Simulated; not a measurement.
# Al2Ga: which structure is lowest, part 2 of 4

Aim: relax 2 candidate structures of Al2Ga by the same steps and rank them by energy.

DFT PBE, scalar-relativistic, plane waves, PAW.

### Step 4. Relaxing cell and atoms (candidate A)

File input.yaml:

```yaml
crystal:
  lattice:
    - [4.6953183571, 0.0, 0.0]
    - [-2.3476591785, 4.0662649761, 0.0]
    - [0.0, 0.0, 2.8622945223]
  atoms:
    - { symbol: Al, position: [0.3333333333, 0.6666666667, 0.5] }
    - { symbol: Al, position: [0.6666666667, 0.3333333333, 0.5] }
    - { symbol: Ga, position: [0.0, 0.0, 0.0] }
basis:
  ecutwfc: 420
kpoints:
  mp_grid: { grid: [12, 12, 16] }
hamiltonian:
  xc: pbe
scf:
  occupations: { method: gaussian, width: 0.1 }
output:
  forces: true
  stress: true
  eigenvalues: true
relax:
  adjacent_minimum: "off"
  f_tol: 0.01
  max_steps: 80
  cell: { stress_tol: 0.05 }
```

Started as:

```bash
dft run input.yaml --threads 1 --pin off --max-ram 2560MiB --backend cpu --events-out ev --progress --plain --runs-dir out
```

The program printed:

```text
Warning: RAYON_NUM_THREADS=1 ignored (pool sized by the plan → 1); use --threads N
Engine: dft, aarch64-unknown-linux-gnu
Pseudopotentials: kind: paw
Pseudopotential: Al, paw, valence charge 3, recommended cutoff 420 eV (normal), Al.paw
Pseudopotential: Ga, paw, valence charge 13, recommended cutoff 420 eV (normal), Ga.paw
Functional definition: PBE
  parameter kappa = 0.804
  parameter beta = 0.06672455060314922
  exchange = pbe_x(kappa = kappa, mu = beta*pi^2/3)
  correlation = pbe_c(beta = beta)
Crystal: 3 atoms, lattice volume = 54.648 Å³
Basis set: ecut = 420 eV, 1095 PW (Γ), exchange–correlation on 64×64×40 points (8 copies of the dense FFT grid, shifted against one another)
Bands: 14, of which v1, the nominal top of the filled ones, is band 10 counted from 1 (9 counted from 0)
Symmetry: 24 space group operations
Space group: P6/mmm (ITA 191), of the structure as read, at distance tolerance 3.8e-5 Å
k-points: 171 of 2304
Non-local potential: Al, projectors of the file, l = 0: 2, l = 1: 2, l = 2: 1
Non-local potential: Ga, projectors of the file, l = 0: 2, l = 1: 2, l = 2: 3, l = 3: 1
PAW form: soft (Blöchl's): semilocal exchange-correlation on the pseudo side does not see the compensation charge
PAW one-centre angular grid: Al, 110 points (default); XC on 64 Gauss nodes
PAW one-centre angular grid: Ga, 590 points (default); XC on 64 Gauss nodes
Initial density: superposition of atomic densities (neutral atoms: chi_scale 0, normalization atom), corrected by the library's trained network
Initial wavefunctions: pseudopotential atomic-orbital guess
Functional: x = pbe(κ = 0.804, μ = 0.2195149727645171), c = pbe(β = 0.06672455060314922)
SCF iter   1: F=—  HF=-4857.588633 eV  |F-HF|=—  |Δ(HF+E_count)|=         —  Δρ=1.79e-3  dr2=1.78e-3  ethr=1.77e-3  ⟨swp⟩=5.4  Hψ=13839  notcnv=0
preconditioner: auto → none  [metal: Δε(μ)=0.009 eV  Ē_g=13.156 eV  σ=0.100 eV  W_gap=0.05  n_scr=8 (ndim 8)  ℏωp=21.9 eV  f_vac=0.000  D(μ)=1.41/eV (n_scr^D=6)  sad-step TF]
SCF iter   2: F=—  HF=-4857.588084 eV  |F-HF|=—  |Δ(HF+E_count)|=   5.49e-4  Δρ=7.86e-4  dr2=4.53e-4  ethr=9.37e-6  ⟨swp⟩=2.0  Hψ=4617  notcnv=0
SCF iter   3: F=—  HF=-4857.587964 eV  |F-HF|=—  |Δ(HF+E_count)|=   1.20e-4  Δρ=4.50e-4  dr2=5.16e-5  ethr=2.38e-6  ⟨swp⟩=2.0  Hψ=3905  notcnv=0
SCF iter   4: F=—  HF=-4857.588032 eV  |F-HF|=—  |Δ(HF+E_count)|=   6.80e-5  Δρ=1.23e-4  dr2=8.05e-6  ethr=2.72e-7  ⟨swp⟩=2.3  Hψ=3552  notcnv=0
SCF iter   5: F=—  HF=-4857.588030 eV  |F-HF|=—  |Δ(HF+E_count)|=   2.00e-6  Δρ=2.53e-5  dr2=1.86e-7  ethr=4.23e-8  ⟨swp⟩=2.1  Hψ=3905  notcnv=0
SCF iter   6: F=-4857.588030 eV  HF=-4857.588030 eV  |F-HF|=8.57e-8  |Δ(HF+E_count)|=   3.15e-8  Δρ=1.35e-5  dr2=5.42e-8  ethr=5.26e-10  ⟨swp⟩=5.8  Hψ=12125  notcnv=0
SCF 1 converged in 6 iterations: F = -4857.588030 eV  dr2 = 5.42e-8
relax step   1: F+E_penalty+E_count = -4857.58802960 eV  Δ(F+E_penalty+E_count) = +0.000e0 eV  max|allowed force component| = 2.005e-17 eV/Å  Δτ_max = 0.0000 Å  P = +0.256 GPa  Ω = 54.648 Å³  (6 SCF iters, dr2 threshold 1.00e-7 eV, accepted)
Crystal: 3 atoms, lattice volume = 54.958 Å³
Initial density: handed on by an earlier stage of this run
Initial wavefunctions: those handed on with the density
iter 1 solved again at ethr=1.67e-6 eV; its pass at ethr=3.10e-3 eV (dr2=3.17e-4 eV) is discarded
SCF iter   1: F=—  HF=-4857.589798 eV  |F-HF|=—  |Δ(HF+E_count)|=         —  Δρ=6.10e-4  dr2=3.19e-4  ethr=1.67e-6  ⟨swp⟩=2.1  Hψ=15487  notcnv=0
preconditioner: auto → none  [metal: Δε(μ)=0.041 eV  Ē_g=13.108 eV  σ=0.100 eV  W_gap=0.23  n_scr=8 (ndim 8)  ℏωp=21.8 eV  f_vac=0.000  D(μ)=1.29/eV (n_scr^D=6)]
SCF iter   2: F=—  HF=-4857.589706 eV  |F-HF|=—  |Δ(HF+E_count)|=   9.14e-5  Δρ=2.32e-4  dr2=3.75e-5  ethr=1.67e-6  ⟨swp⟩=2.2  Hψ=3052  notcnv=0
SCF iter   3: F=—  HF=-4857.589776 eV  |F-HF|=—  |Δ(HF+E_count)|=   6.92e-5  Δρ=8.87e-5  dr2=8.12e-6  ethr=1.97e-7  ⟨swp⟩=2.0  Hψ=3990  notcnv=0
SCF iter   4: F=-4857.589771 eV  HF=-4857.589771 eV  |F-HF|=1.79e-8  |Δ(HF+E_count)|=   4.09e-6  Δρ=1.80e-5  dr2=1.17e-7  ethr=1.58e-9  ⟨swp⟩=3.1  Hψ=9619  notcnv=0
SCF 2 converged in 4 iterations: F = -4857.589771 eV  dr2 = 1.17e-7
relax step   2: F+E_penalty+E_count = -4857.58977144 eV  Δ(F+E_penalty+E_count) = -1.742e-3 eV  max|allowed force component| = 4.626e-17 eV/Å  Δτ_max = 0.0000 Å  P = -0.062 GPa  Ω = 54.958 Å³  energy of the carried Pulay correction = -1.064e-4 eV  (4 SCF iters, dr2 threshold 3.00e-7 eV, accepted)
Crystal: 3 atoms, lattice volume = 54.899 Å³
iter 1 solved again at ethr=2.01e-6 eV; its pass at ethr=3.10e-3 eV (dr2=3.82e-4 eV) is discarded
SCF iter   1: F=—  HF=-4857.590576 eV  |F-HF|=—  |Δ(HF+E_count)|=         —  Δρ=7.28e-4  dr2=4.08e-4  ethr=2.01e-6  ⟨swp⟩=2.0  Hψ=15816  notcnv=0
preconditioner: auto → none  [metal: Δε(μ)=0.009 eV  Ē_g=13.099 eV  σ=0.100 eV  W_gap=0.05  n_scr=8 (ndim 8)  ℏωp=21.8 eV  f_vac=0.000  D(μ)=1.22/eV (n_scr^D=6)]
SCF iter   2: F=—  HF=-4857.590462 eV  |F-HF|=—  |Δ(HF+E_count)|=   1.14e-4  Δρ=2.63e-4  dr2=4.84e-5  ethr=2.01e-6  ⟨swp⟩=1.0  Hψ=2428  notcnv=0
SCF iter   3: F=—  HF=-4857.590521 eV  |F-HF|=—  |Δ(HF+E_count)|=   5.96e-5  Δρ=3.03e-5  dr2=3.86e-7  ethr=2.55e-7  ⟨swp⟩=1.6  Hψ=2744  notcnv=0
SCF iter   4: F=—  HF=-4857.590521 eV  |F-HF|=—  |Δ(HF+E_count)|=   4.49e-8  Δρ=1.93e-5  dr2=1.76e-7  ethr=1.29e-9  ⟨swp⟩=5.3  Hψ=11977  notcnv=0
SCF iter   5: F=-4857.590521 eV  HF=-4857.590521 eV  |F-HF|=4.15e-8  |Δ(HF+E_count)|=   1.16e-7  Δρ=7.39e-6  dr2=1.58e-8  ethr=9.25e-10  ⟨swp⟩=4.3  Hψ=8529  notcnv=0
SCF 3 converged in 5 iterations: F = -4857.590521 eV  dr2 = 1.58e-8
relax step   3: F+E_penalty+E_count = -4857.59052119 eV  Δ(F+E_penalty+E_count) = -7.497e-4 eV  max|allowed force component| = 1.542e-17 eV/Å  Δτ_max = 0.0000 Å  P = +0.015 GPa  Ω = 54.899 Å³  energy of the carried Pulay correction = -8.888e-5 eV  (5 SCF iters, dr2 threshold 2.45e-7 eV, accepted)
Initial wavefunctions: pseudopotential atomic-orbital guess (no wavefunctions were taken with the density)
iter 1 solved again at ethr=1.20e-7 eV; its pass at ethr=3.10e-3 eV (dr2=2.29e-5 eV) is discarded
SCF iter   1: F=—  HF=-4857.590531 eV  |F-HF|=—  |Δ(HF+E_count)|=         —  Δρ=1.32e-4  dr2=2.30e-7  ethr=1.20e-7  ⟨swp⟩=2.2  Hψ=19472  notcnv=0
preconditioner: auto → none  [metal: Δε(μ)=0.010 eV  Ē_g=13.101 eV  σ=0.100 eV  W_gap=0.06  n_scr=8 (ndim 8)  ℏωp=21.8 eV  f_vac=0.000  D(μ)=1.22/eV (n_scr^D=6)]
SCF iter   2: F=—  HF=-4857.590630 eV  |F-HF|=—  |Δ(HF+E_count)|=   9.89e-5  Δρ=6.61e-5  dr2=5.27e-8  ethr=1.21e-9  ⟨swp⟩=2.9  Hψ=4102  notcnv=0
SCF iter   3: F=—  HF=-4857.590637 eV  |F-HF|=—  |Δ(HF+E_count)|=   7.68e-6  Δρ=9.04e-6  dr2=5.82e-9  ethr=2.77e-10  ⟨swp⟩=2.1  Hψ=3446  notcnv=0
SCF iter   4: F=—  HF=-4857.590637 eV  |F-HF|=—  |Δ(HF+E_count)|=   1.11e-7  Δρ=5.01e-7  dr2=2.95e-10  ethr=3.06e-11  ⟨swp⟩=2.0  Hψ=3958  notcnv=0
SCF iter   5: F=-4857.590637 eV  HF=-4857.590637 eV  |F-HF|=1.82e-12  |Δ(HF+E_count)|=  2.73e-12  Δρ=1.51e-7  dr2=6.30e-12  ethr=1.00e-12  ⟨swp⟩=3.7  Hψ=10539  notcnv=0
SCF 4 converged in 5 iterations: F = -4857.590637 eV  dr2 = 6.30e-12
relax step   4: F+E_penalty+E_count = -4857.59063737 eV  Δ(F+E_penalty+E_count) = -1.162e-4 eV  max|allowed force component| = 1.234e-17 eV/Å  Δτ_max = 0.0000 Å  P = +0.017 GPa  Ω = 54.899 Å³  stress off target by 5.09e-2 GPa  SCF on the basis re-selected at this cell (its energy is not comparable with the rows above)  (5 SCF iters)
basis re-selected at this cell: Δ(F+E_penalty+E_count) = -1.162e-4 eV, ΔP = +0.002 GPa vs the last step (what re-selecting the basis moved, of the pressure what is left beyond the Pulay correction that the steps carried, after the strain that the cell walked since its last selection, with what the two solves' SCF thresholds leave and, on support functions, any second-order correction that the steps lacked; it is no measure of the basis error at this ecutwfc). This SCF's stress stands 5.09e-2 GPa from its target on what of the cell is left free (relax.cell.stress_tol is 5.00e-2 GPa) and its largest allowed force component is 1.23e-17 eV/Å (relax.f_tol is 1.00e-2 eV/Å): not within both, so this SCF does not close the relaxation
Crystal: 3 atoms, lattice volume = 54.918 Å³
iter 1 solved again at ethr=1.67e-8 eV; its pass at ethr=3.10e-3 eV (dr2=3.18e-6 eV) is discarded
SCF iter   1: F=—  HF=-4857.590567 eV  |F-HF|=—  |Δ(HF+E_count)|=         —  Δρ=6.53e-5  dr2=3.37e-6  ethr=1.67e-8  ⟨swp⟩=2.0  Hψ=15129  notcnv=0
preconditioner: auto → none  [metal: Δε(μ)=0.017 eV  Ē_g=13.099 eV  σ=0.100 eV  W_gap=0.10  n_scr=8 (ndim 8)  ℏωp=21.8 eV  f_vac=0.000  D(μ)=1.21/eV (n_scr^D=6)]
SCF iter   2: F=—  HF=-4857.590638 eV  |F-HF|=—  |Δ(HF+E_count)|=   7.15e-5  Δρ=2.37e-5  dr2=4.02e-7  ethr=1.67e-8  ⟨swp⟩=1.5  Hψ=2711  notcnv=0
SCF iter   3: F=—  HF=-4857.590638 eV  |F-HF|=—  |Δ(HF+E_count)|=   1.03e-7  Δρ=5.37e-6  dr2=2.71e-8  ethr=2.12e-9  ⟨swp⟩=2.6  Hψ=4046  notcnv=0
SCF iter   4: F=-4857.590638 eV  HF=-4857.590638 eV  |F-HF|=3.34e-10  |Δ(HF+E_count)|=   1.36e-8  Δρ=1.41e-6  dr2=1.05e-9  ethr=3.40e-11  ⟨swp⟩=4.2  Hψ=8019  notcnv=0
SCF 5 converged in 4 iterations: F = -4857.590638 eV  dr2 = 1.05e-9
relax step   5: F+E_penalty+E_count = -4857.59063809 eV  Δ(F+E_penalty+E_count) = -7.237e-7 eV  max|allowed force component| = 4.626e-18 eV/Å  Δτ_max = 0.0000 Å  P = +0.001 GPa  Ω = 54.918 Å³  energy of the carried Pulay correction = -6.191e-6 eV  (4 SCF iters, dr2 threshold 6.47e-9 eV, accepted)
iter 1 solved again at ethr=1.17e-7 eV; its pass at ethr=3.10e-3 eV (dr2=2.21e-5 eV) is discarded
SCF iter   1: F=—  HF=-4857.590572 eV  |F-HF|=—  |Δ(HF+E_count)|=         —  Δρ=1.95e-6  dr2=2.13e-9  ethr=1.17e-7  ⟨swp⟩=2.1  Hψ=19470  notcnv=0
eigensolver tolerance schedule: the retry pair's looser diagonalisation over-reported the residual by 10410.80 of it (diagonalisation noise at 0.64 of the residual, at the tolerance the schedule requests for it); recorded, not acted on — ethr = c·dr2/N_el stays at c = 1.0e-1
SCF iter   2: F=—  HF=-4857.590645 eV  |F-HF|=—  |Δ(HF+E_count)|=   7.28e-5  Δρ=1.30e-6  dr2=1.29e-9  ethr=1.12e-11  ⟨swp⟩=3.0  Hψ=4504  notcnv=0
SCF iter   3: F=—  HF=-4857.590645 eV  |F-HF|=—  |Δ(HF+E_count)|=  2.06e-10  Δρ=7.83e-7  dr2=2.20e-10  ethr=6.79e-12  ⟨swp⟩=2.4  Hψ=3953  notcnv=0
SCF iter   4: F=—  HF=-4857.590645 eV  |F-HF|=—  |Δ(HF+E_count)|=  1.26e-10  Δρ=3.19e-7  dr2=4.17e-11  ethr=1.16e-12  ⟨swp⟩=2.0  Hψ=4028  notcnv=0
SCF iter   5: F=-4857.590645 eV  HF=-4857.590645 eV  |F-HF|=7.28e-12  |Δ(HF+E_count)|=  1.46e-11  Δρ=1.08e-7  dr2=6.15e-12  ethr=1.00e-12  ⟨swp⟩=5.0  Hψ=9189  notcnv=0
SCF 6 converged in 5 iterations: F = -4857.590645 eV  dr2 = 6.15e-12
relax step   6: F+E_penalty+E_count = -4857.59064502 eV  Δ(F+E_penalty+E_count) = -6.929e-6 eV  max|allowed force component| = 7.710e-18 eV/Å  Δτ_max = 0.0000 Å  P = +0.001 GPa  Ω = 54.918 Å³  stress off target by 1.53e-3 GPa  SCF on the basis re-selected at this cell (its energy is not comparable with the rows above)  (5 SCF iters)
basis re-selected at this cell: Δ(F+E_penalty+E_count) = -6.929e-6 eV, ΔP = +0.000 GPa vs the last step (what re-selecting the basis moved, of the pressure what is left beyond the Pulay correction that the steps carried, after the strain that the cell walked since its last selection, with what the two solves' SCF thresholds leave and, on support functions, any second-order correction that the steps lacked; it is no measure of the basis error at this ecutwfc). This SCF's stress stands 1.53e-3 GPa from its target on what of the cell is left free (relax.cell.stress_tol is 5.00e-2 GPa) and its largest allowed force component is 7.71e-18 eV/Å (relax.f_tol is 1.00e-2 eV/Å): within both
SCF converged after 5 iterations
Free energy (F): -4857.590645 eV
Harris-Foulkes:  -4857.590645 eV  (|F-HF|=7.28e-12)
Internal energy: -4857.584618 eV  (E = F + TS)
E sigma→0 (E₀):  -4857.587632 eV
Entropy (-TS):   -0.006027 eV (-2.009 meV/atom)
Fermi energy:    7.928364 eV
--- Per-component energies (eV) ---
  E_band       = -34.887566
  E_kinetic    = 157.562005
  E_local      = -2270.895343  (includes V_loc(G=0)·N_el)
  E_nonlocal   = 443.945699
  E_hartree    = 1081.241914
  E_xc         = -147.700623
  E_vxc        = -114.497512  (∫ρ·V_xc dr)
  E_paw        = -2920.463183  (= ΣΔE_a)
  E_vpaw       = -413.486220  (= ΣTr[D̂ρ^β])
  E_aug_tail   = -0.000123  (compensation charges beyond the density's cutoff)
  E_ewald      = -1201.274964
  E_smearing   = -0.006027  (= −TS)
  E_closure    = 0.000000  (closes the sum)
  Σ components = -4857.590645   (vs F -4857.590645, Δ=0.00e0)
--- Forces (eV/Å), atoms counted from 1 ---
  atom   1  Al     0.00000000     0.00000000     0.00000000
  atom   2  Al     0.00000000    -0.00000000     0.00000000
  atom   3  Ga     0.00000000     0.00000000     0.00000000
  max |Σ_I F_I| component: 1.39e-17 eV/Å
--- Stress (GPa, compression-positive) ---
        0.001531      -0.000000       0.000000
       -0.000000       0.001531       0.000000
        0.000000       0.000000      -0.001322
  P = ⅓ Tr σ = 0.0006 GPa (0.006 kbar)
--- Band table (eV; the first three rows and the last of 171) ---
  k-point 0: bands = ["-6.9760", "-6.8373", "-6.8373", "-6.7694", "-6.7694", "-2.7663", "5.8041", "6.2359", "6.2359", "6.4206", "6.4206", "6.7791", "13.6958", "15.0610"]
  k-point 1: bands = ["-6.9657", "-6.8364", "-6.8364", "-6.7743", "-6.7743", "-2.6975", "5.8660", "6.3091", "6.3091", "6.4797", "6.4797", "6.8450", "12.3166", "16.4904"]
  k-point 2: bands = ["-6.9367", "-6.8339", "-6.8339", "-6.7882", "-6.7882", "-2.4907", "6.0502", "6.5280", "6.5280", "6.6560", "6.6560", "7.0419", "10.5158", "17.9209"]
  k-point 170: bands = ["-6.9029", "-6.9029", "-6.8116", "-6.8116", "-6.7055", "4.0205", "4.3559", "4.7407", "4.7407", "5.1174", "5.1174", "11.6584", "13.2268", "13.2268"]
--- Relaxed structure (4 steps of the walk, 4 accepted, 2 SCFs on fresh bases) ---
  F+E_penalty+E_count = -4857.59064502 eV   max|allowed force component| = 7.710e-18 eV/Å   (the final SCF, on the basis selected at the relaxed cell)
  cell:  # Å, volume = 54.9177 Å³
    - [4.670072003300059, -2.871241152094915e-11, 0.0]
    - [-2.335036001625164, 4.044400992374692, 0.0]
    - [0.0, 0.0, 2.907600419169868]
  atoms:
    - { symbol: Al, position: [0.3333333333333333, 0.6666666666666665, 0.5] }
    - { symbol: Al, position: [0.6666666666666666, 0.3333333333333333, 0.5] }
    - { symbol: Ga, position: [7.780244338439425e-35, -1.9077010172971824e-34, 0.0] }
```

Wall time 49 s (1 thread of Arm Neoverse V1, shared host); peak memory 0.41 GiB.

Relaxation path:

| step | E - E(step 1) (eV/cell) | largest force component (eV/Å) | pressure (GPa) | volume (Å³) |
| --- | --- | --- | --- | --- |
| 1 | 0.0000 | 0.0000 | 0.26 | 54.65 |
| 2 | -0.0017 | 0.0000 | -0.06 | 54.96 |
| 3 | -0.0025 | 0.0000 | 0.02 | 54.90 |
| 4 | -0.0026 | 0.0000 | 0.02 | 54.90 |
| 5 | -0.0026 | 0.0000 | 0.00 | 54.92 |
| 6 | -0.0026 | 0.0000 | 0.00 | 54.92 |

Step 1 is the start. Steps 4, 6 each repeat the geometry before them on a plane-wave basis chosen anew, so the energy can jump there without any move.

|  | before | after | change |
| --- | --- | --- | --- |
| a (Å) | 4.695 | 4.670 | -0.5 % |
| b (Å) | 4.695 | 4.670 | -0.5 % |
| c (Å) | 2.862 | 2.908 | +1.6 % |
| volume (Å³/atom) | 18.22 | 18.31 | +0.5 % |
| shortest distance (Å) | 2.711 | 2.696 | -0.5 % |
| space group (0.01 Å) | P6/mmm | P6/mmm | same |

The run keeps the 24 symmetry operations of the start, so it could not have lowered the symmetry.

### Step 5. Candidate B: Li2Pt type (P6/mmm, No. 191)

The structure is hexagonal, space group P6/mmm (No. 191). Conventional cell: a = 4.440 Å, b = 4.440 Å, c = 2.822 Å, α = 90.00°, β = 90.00°, γ = 120.00°. Al (site symmetry -6m2) has 5 Al at 2.56 to 2.82 Å and 6 Ga at 2.93 Å as nearest neighbours. Around Ga (site symmetry 6/mmm) lie 2 Ga at 2.82 Å and 12 Al at 2.93 Å.

```cif
data_structure
_symmetry_space_group_name_H-M 'P 1'
_symmetry_Int_Tables_number 1
_cell_length_a 4.4396
_cell_length_b 4.4396
_cell_length_c 2.8222
_cell_angle_alpha 90.000
_cell_angle_beta 90.000
_cell_angle_gamma 120.000
_cell_volume 48.17
loop_
_atom_site_label
_atom_site_type_symbol
_atom_site_fract_x
_atom_site_fract_y
_atom_site_fract_z
_atom_site_occupancy
Al1 Al 0.33333 0.66667 0.50000 1
Al2 Al 0.66667 0.33333 0.50000 1
Ga1 Ga 0.00000 0.00000 0.00000 1
```

### Step 6. A first look at the start (candidate B)

File input.yaml:

```yaml
crystal:
  lattice:
    - [4.4396078965, 0.0, 0.0]
    - [-2.2198039483, 3.8448132213, 0.0]
    - [0.0, 0.0, 2.8222167875]
  atoms:
    - { symbol: Al, position: [0.3333333333, 0.6666666667, 0.5] }
    - { symbol: Al, position: [0.6666666667, 0.3333333333, 0.5] }
    - { symbol: Ga, position: [0.0, 0.0, 0.0] }
basis:
  ecutwfc: 420
kpoints:
  mp_grid: { grid: [6, 6, 6] }
hamiltonian:
  xc: pbe
scf:
  occupations: { method: gaussian, width: 0.1 }
  lower_state_search: "off"
output:
  forces: true
  stress: true
  eigenvalues: true
```

Started as:

```bash
dft run input.yaml --threads 1 --pin off --max-ram 2560MiB --backend cpu --events-out ev --progress --plain --runs-dir out
```

The program printed, shortened:

```text
Warning: RAYON_NUM_THREADS=1 ignored (pool sized by the plan → 1); use --threads N
[...]
[... 4 set-up lines as earlier in the session ...]
[...]
Crystal: 3 atoms, lattice volume = 48.174 Å³
[...]
  atom   2  Al     0.00000000    -0.00000000    -0.00000000
  atom   3  Ga    -0.00000000     0.00000000    -0.00000000
[...]
--- Stress (GPa, compression-positive) ---
       13.449720       0.000000       0.000000
       -0.000000      13.449720       0.000000
        0.000000       0.000000       3.859283
  P = ⅓ Tr σ = 10.2529 GPa (102.529 kbar)
--- Band table (eV; the first three rows and the last of 28) ---
  k-point 0: bands = ["-5.5989", "-5.4201", "-5.4201", "-5.3342", "-5.3342", "-2.1962", "7.4645", "7.4645", "7.7959", "7.7959", "7.8799", "8.8174", "15.2928", "16.6326"]
[...]
```

Wall time 1.5 s (1 thread of Arm Neoverse V1, shared host); peak memory 0.29 GiB.

The probe gives pressure 10.3 GPa, largest force 0.00 eV/Å, gap on this mesh none (metal). With stress or forces this large, a rough relaxation on a coarse mesh goes ahead of the careful one.

[end of part 2 of 4]
